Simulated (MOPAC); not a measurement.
# CH4AlFS (SMILES [CH3][Al]([F])[SH]), step by step, part 2 of 3

MOPAC 23.2.5. Earlier steps stand in the parts before.

## Step 4: The charge distribution at PM3 (COSMO methanol) (run 3)

Input file mol.mop:

```
PM3 PI DISP ESP EPS=32.6 SINGLET 1SCF AUX(PRECISION=6) T=10M THREADS=1
job CH4AlFS

C 0.000000 1 0.000000 1 0.000000 1
Al 1.878981 1 0.000000 1 0.000000 1
F 2.706094 1 1.444000 1 0.000000 1
S 3.108794 1 -1.972162 1 0.002050 1
H -0.411500 1 -1.011944 1 -0.023962 1
H -0.393710 1 0.496607 1 0.893993 1
H -0.395054 1 0.539334 1 -0.867995 1
H 2.025779 1 -2.705425 1 0.003177 1
```

On the command line:

```
mopac mol.mop
```

mol.out:

```text
MOPAC v23.2.5
PM3 CALCULATION RESULTS

 *  PM3        - The PM3 Hamiltonian to be used
 *  SINGLET    - SPIN STATE DEFINED AS A SINGLET
 *  ESP        - ELECTROSTATIC POTENTIAL CALCULATION
 *  EPS=32.6   - USE COSMO IMPLICIT SOLVATION MODEL
 *  1SCF       - DO 1 SCF AND THEN STOP
 *  THREADS=1  - MULTI-THREADING NOT USED
 *  AUX        - OUTPUT AUXILIARY INFORMATION
 *  DISP       - PRINT DISPERSION AND HYDROGEN BOND ENERGIES
 *  PI         - BONDS MATRIX, SPLIT INTO SIGMA-PI-DELL COMPONENTS, TO BE PRINTED
PM3 PI DISP ESP EPS=32.6 SINGLET 1SCF AUX(PRECISION=6) T=10M THREADS=1
 job CH4AlFS

   ATOM   CHEMICAL          X               Y               Z
  NUMBER   SYMBOL      (ANGSTROMS)     (ANGSTROMS)     (ANGSTROMS)

     1       C          0.00000000  *   0.00000000  *   0.00000000  *
     2      Al          1.87898100  *   0.00000000  *   0.00000000  *
     3       F          2.70609400  *   1.44400000  *   0.00000000  *
     4       S          3.10879400  *  -1.97216200  *   0.00205000  *
     5       H         -0.41150000  *  -1.01194400  *  -0.02396200  *
     6       H         -0.39371000  *   0.49660700  *   0.89399300  *
     7       H         -0.39505400  *   0.53933400  *  -0.86799500  *
     8       H          2.02577900  *  -2.70542500  *   0.00317700  *

          CARTESIAN COORDINATES

    NO.       ATOM           X           Y           Z

     1         C          0.0000      0.0000      0.0000
     2        Al          1.8790      0.0000      0.0000
     3         F          2.7061      1.4440      0.0000
     4         S          3.1088     -1.9722      0.0021
     5         H         -0.4115     -1.0119     -0.0240
     6         H         -0.3937      0.4966      0.8940
     7         H         -0.3951      0.5393     -0.8680
     8         H          2.0258     -2.7054      0.0032

           Empirical Formula: C H4 Al F S  =     8 atoms

      MOLECULAR POINT GROUP   :   Cs

 SINGLET STATE CALCULATION

      RHF CALCULATION, NO. OF DOUBLY OCCUPIED LEVELS = 12

 -------------------------------------------------------------------------------
 PM3 PI DISP ESP EPS=32.6 SINGLET 1SCF AUX(PRECISION=6) T=10M THREADS=1
 job CH4AlFS

     1SCF WAS SPECIFIED, SO BFGS WAS NOT USED
     SCF FIELD WAS ACHIEVED

                              PM3 CALCULATION

          FINAL HEAT OF FORMATION =       -107.81153 KCAL/MOL =    -451.08346 KJ/MOL

          TOTAL ENERGY            =     -19823.48058 KCAL/MOL = ELECTRONIC ENERGY + CORE-CORE REPULSION + SOLVATION ENERGY
          ENERGY OF ATOMS         =      19715.66904 KCAL/MOL
                              SUM =       -107.81153 KCAL/MOL
          DISPERSION ENERGY       =          0.00000 KCAL/MOL
                              SUM =       -107.81153 KCAL/MOL = FINAL HEAT OF FORMATION

          VAN DER WAALS AREA      =        124.99 SQUARE ANGSTROMS

          TOTAL ENERGY            =       -859.62748 EV
          ELECTRONIC ENERGY       =       -617.52968 EV
          CORE-CORE REPULSION     =       -242.09780 EV

          DIELECTRIC ENERGY       =         -0.35831 EV
          COSMO AREA              =        124.99 SQUARE ANGSTROMS
          COSMO VOLUME            =        114.14 CUBIC ANGSTROMS

          IONIZATION POTENTIAL    =          9.874794 EV
          HOMO LUMO ENERGIES (EV) =         -9.875 -1.834
          NO. OF FILLED LEVELS    =         12
          MOLECULAR WEIGHT        =         94.0825         POINT GROUP:  Cs

          MOLECULAR DIMENSIONS (Angstroms)

            Atom       Atom       Distance
            H     7    S     4     4.39790
            F     3    H     5     3.81735
            H     6    S     4     1.71805

          SCF CALCULATIONS        =          2

          WALL-CLOCK TIME         =      0.016 SECONDS
          COMPUTATION TIME        =      0.013 SECONDS

   ATOM   CHEMICAL          X               Y               Z
  NUMBER   SYMBOL      (ANGSTROMS)     (ANGSTROMS)     (ANGSTROMS)

     1       C          0.00000000  *   0.00000000  *   0.00000000  *
     2      Al          1.87898100  *   0.00000000  *   0.00000000  *
     3       F          2.70609400  *   1.44400000  *   0.00000000  *
     4       S          3.10879400  *  -1.97216200  *   0.00205000  *
     5       H         -0.41150000  *  -1.01194400  *  -0.02396200  *
     6       H         -0.39371000  *   0.49660700  *   0.89399300  *
     7       H         -0.39505400  *   0.53933400  *  -0.86799500  *
     8       H          2.02577900  *  -2.70542500  *   0.00317700  *

                             CARTESIAN COORDINATES

   1    C        0.000000000     0.000000000     0.000000000
   2   Al        1.878981000     0.000000000     0.000000000
   3    F        2.706094000     1.444000000     0.000000000
   4    S        3.108794000    -1.972162000     0.002050000
   5    H       -0.411500000    -1.011944000    -0.023962000
   6    H       -0.393710000     0.496607000     0.893993000
   7    H       -0.395054000     0.539334000    -0.867995000
   8    H        2.025779000    -2.705425000     0.003177000

           Empirical Formula: C H4 Al F S  =     8 atoms

      MOLECULAR POINT GROUP   :   Cs

                  EIGENVALUES
 -28.55141 -26.43511 -20.41916 -16.28904 -16.08318 -15.88710 -13.83046 -13.51548
 -13.45745 -11.29390 -10.54249  -9.87479  -1.83412  -1.22771   0.79014   1.38962
   2.21531   4.56472   4.59545   4.63610

              NET ATOMIC CHARGES AND DIPOLE CONTRIBUTIONS

  ATOM NO.   TYPE          CHARGE      No. of ELECS.   s-Pop       p-Pop
    1          C          -0.353124        4.3531     1.19120     3.16193
    2         Al           0.763581        2.2364     0.59965     1.63677
    3          F          -0.295060        7.2951     1.61478     5.68028
    4          S          -0.334200        6.3342     1.90788     4.42632
    5          H           0.049888        0.9501     0.95011
    6          H           0.060232        0.9398     0.93977
    7          H           0.059782        0.9402     0.94022
    8          H           0.048901        0.9511     0.95110
 DIPOLE           X         Y         Z       TOTAL
 POINT-CHG.    -1.784     0.540     0.001     1.864
 HYBRID        -1.775    -0.515     0.003     1.848
 SUM           -3.559     0.025     0.004     3.559

          ATOMIC ORBITAL ELECTRON POPULATIONS

     Atom    s        px        py        pz
    1  C   1.19120   1.12949   1.02040   1.01203
    2 Al   0.59965   0.75229   0.59484   0.28964
    3  F   1.61478   1.92839   1.83888   1.91301
    4  S   1.90788   1.24647   1.32948   1.85037
    5  H   0.95011
    6  H   0.93977
    7  H   0.94022
    8  H   0.95110

          SIGMA-PI BOND-ORDER MATRIX

                 S-SIGMA    P-SIGMA      P-PI     S-SIGMA    P-SIGMA      P-PI
                  C  1       C  1       C  1      Al  2      Al  2      Al  2
------------------------------------------------------------------------------
 S-SIGMA  C  1   0.947900
 P-SIGMA  C  1   0.000000   2.884417
   P-PI   C  1   0.000000   0.000000   0.082613
 S-SIGMA Al  2   0.073351   0.248330   0.000195   0.835013
 P-SIGMA Al  2   0.181611   0.402121   0.000008   0.000000   1.669997
   P-PI  Al  2   0.000020   0.000076   0.067804   0.000000   0.000000   0.592935
 S-SIGMA  F  3   0.000847   0.000047   0.002800   0.116309   0.428917   0.000040
 P-SIGMA  F  3   0.002276   0.006400   0.000265   0.140153   0.130749   0.000780
   P-PI   F  3   0.002177   0.002407   0.002697   0.000993   0.000346   0.200359
 S-SIGMA  S  4   0.000443   0.000378   0.001101   0.010806   0.032973   0.000492
 P-SIGMA  S  4   0.000227   0.000021   0.003367   0.239805   0.487048   0.000203
   P-PI   S  4   0.001397   0.000235   0.003000   0.000023   0.000007   0.266806
 S-SIGMA  H  5   0.231802   0.747004   0.000002   0.001326   0.000101   0.010503
 S-SIGMA  H  6   0.226481   0.737988   0.000041   0.001766   0.001606   0.022558
 S-SIGMA  H  7   0.226662   0.738717   0.000041   0.001804   0.001487   0.021768
 S-SIGMA  H  8   0.000607   0.000693   0.001291   0.000153   0.003023   0.001524

                 S-SIGMA    P-SIGMA      P-PI     S-SIGMA    P-SIGMA      P-PI
                  F  3       F  3       F  3       S  4       S  4       S  4
------------------------------------------------------------------------------
 S-SIGMA  F  3   0.556185
 P-SIGMA  F  3   0.000000   0.298914
   P-PI   F  3   0.000000   0.000000   0.228685
 S-SIGMA  S  4   0.000012   0.001201   0.000343   0.109668
 P-SIGMA  S  4   0.000198   0.012353   0.002643   0.000000   1.673124
   P-PI   S  4   0.002053   0.001805   0.014313   0.000000   0.000000   0.297656
 S-SIGMA  H  5   0.002543   0.001439   0.000010   0.000183   0.001425   0.000577
 S-SIGMA  H  6   0.000174   0.000086   0.001241   0.000037   0.000658   0.003621
 S-SIGMA  H  7   0.000222   0.000091   0.001155   0.000044   0.000834   0.003481
 S-SIGMA  H  8   0.002024   0.001316   0.000000   0.061655   0.924344   0.000340

                 S-SIGMA    S-SIGMA    S-SIGMA    S-SIGMA
                  H  5       H  6       H  7       H  8
------------------------------------------------------
 S-SIGMA  H  5   0.997511
 S-SIGMA  H  6   0.000032   0.996372
 S-SIGMA  H  7   0.000039   0.000025   0.996426
 S-SIGMA  H  8   0.000525   0.000057   0.000057   0.997609

NAICAS DUMPED:  12.50 PERCENT COMPLETE
NAICAS DUMPED:  25.00 PERCENT COMPLETE
NAICAS DUMPED:  37.50 PERCENT COMPLETE
NAICAS DUMPED:  50.00 PERCENT COMPLETE
NAICAS DUMPED:  62.50 PERCENT COMPLETE
NAICAS DUMPED:  75.00 PERCENT COMPLETE
NAICAS DUMPED:  87.50 PERCENT COMPLETE
NAICAS DUMPED: 100.00 PERCENT COMPLETE

            ELECTROSTATIC POTENTIAL CHARGES

               ATOM NO.    TYPE    CHARGE
                    1          C    -0.6981
                    2         Al     1.3041
                    3          F    -0.5474
                    4          S    -0.4577
                    5          H     0.1174
                    6          H     0.1203
                    7          H     0.1190
                    8          H     0.0425

            THE NUMBER OF POINTS IS:       677
            THE RMS DEVIATION IS:       2.8098
            THE RRMS DEVIATION IS:      0.1957

     DIPOLE MOMENT EVALUATED FROM THE POINT CHARGES

             X        Y        Z       TOTAL
          -2.4517   0.0112   0.0031   2.4517

         TIME TO CALCULATE ESP:    0.06 SECONDS

 *                    *
 * JOB ENDED NORMALLY *
 *                    *

 TOTAL JOB TIME:             0.09 SECONDS

 == MOPAC DONE ==
```

Wall time 0.1 s (1 thread of Arm Neoverse N1, shared host).

Atomic charges (e):

| atom | program's own | ESP |
| --- | --- | --- |
| C1 | -0.353 | -0.698 |
| Al2 | +0.764 | +1.304 |
| F3 | -0.295 | -0.547 |
| S4 | -0.334 | -0.458 |
| H5 | +0.050 | +0.117 |
| H6 | +0.060 | +0.120 |
| H7 | +0.060 | +0.119 |
| H8 | +0.049 | +0.042 |

## Step 5: The doublet cation: a single-point energy at PM3 (COSMO methanol) (run 4)

Input file mol.mop:

```
PM3 CHARGE=1 1SCF DISP EPS=32.6 THREADS=1 AUX(PRECISION=6)


C      0.000000 1     0.000000 1     0.000000 1
Al     1.878981 1     0.000000 1     0.000000 1
F      2.706094 1     1.444000 1     0.000000 1
S      3.108794 1    -1.972162 1     0.002050 1
H     -0.411500 1    -1.011944 1    -0.023962 1
H     -0.393710 1     0.496607 1     0.893993 1
H     -0.395054 1     0.539334 1    -0.867995 1
H      2.025779 1    -2.705425 1     0.003177 1
```

On the command line:

```
mopac mol.mop
```

mol.out (excerpt; [...] marks lines left out):

```text
MOPAC v23.2.5
PM3 CALCULATION RESULTS
[...]
           Empirical Formula: C H4 Al F S  =     8 atoms
      MOLECULAR POINT GROUP   :   Cs
[...]
     SCF FIELD WAS ACHIEVED
[...]
                              SUM =         44.06551 KCAL/MOL = FINAL HEAT OF FORMATION
          VAN DER WAALS AREA      =        124.99 SQUARE ANGSTROMS
          TOTAL ENERGY            =       -853.04147 EV
          ELECTRONIC ENERGY       =       -610.94366 EV
          CORE-CORE REPULSION     =       -242.09780 EV
          DIELECTRIC ENERGY       =         -3.12166 EV
          COSMO AREA              =        124.99 SQUARE ANGSTROMS
          COSMO VOLUME            =        114.14 CUBIC ANGSTROMS
          IONIZATION POTENTIAL    =         10.447306 EV
          ALPHA SOMO LUMO (EV)    =        -10.989 -1.615
          BETA  SOMO LUMO (EV)    =        -10.447 -3.570
[...]
 DIPOLE           X         Y         Z       TOTAL
 POINT-CHG.     1.923    -5.449     0.006     5.778
 HYBRID        -1.956    -0.498     0.004     2.018
 SUM           -0.033    -5.947     0.010     5.947
[...]
                    (S**2)  =    0.864328
[...]
 * JOB ENDED NORMALLY *
[...]
```

Run time: 0.04 s. Hardware: 1 thread of Arm Neoverse N1, shared host.

(Continued in part 3 of 3.)
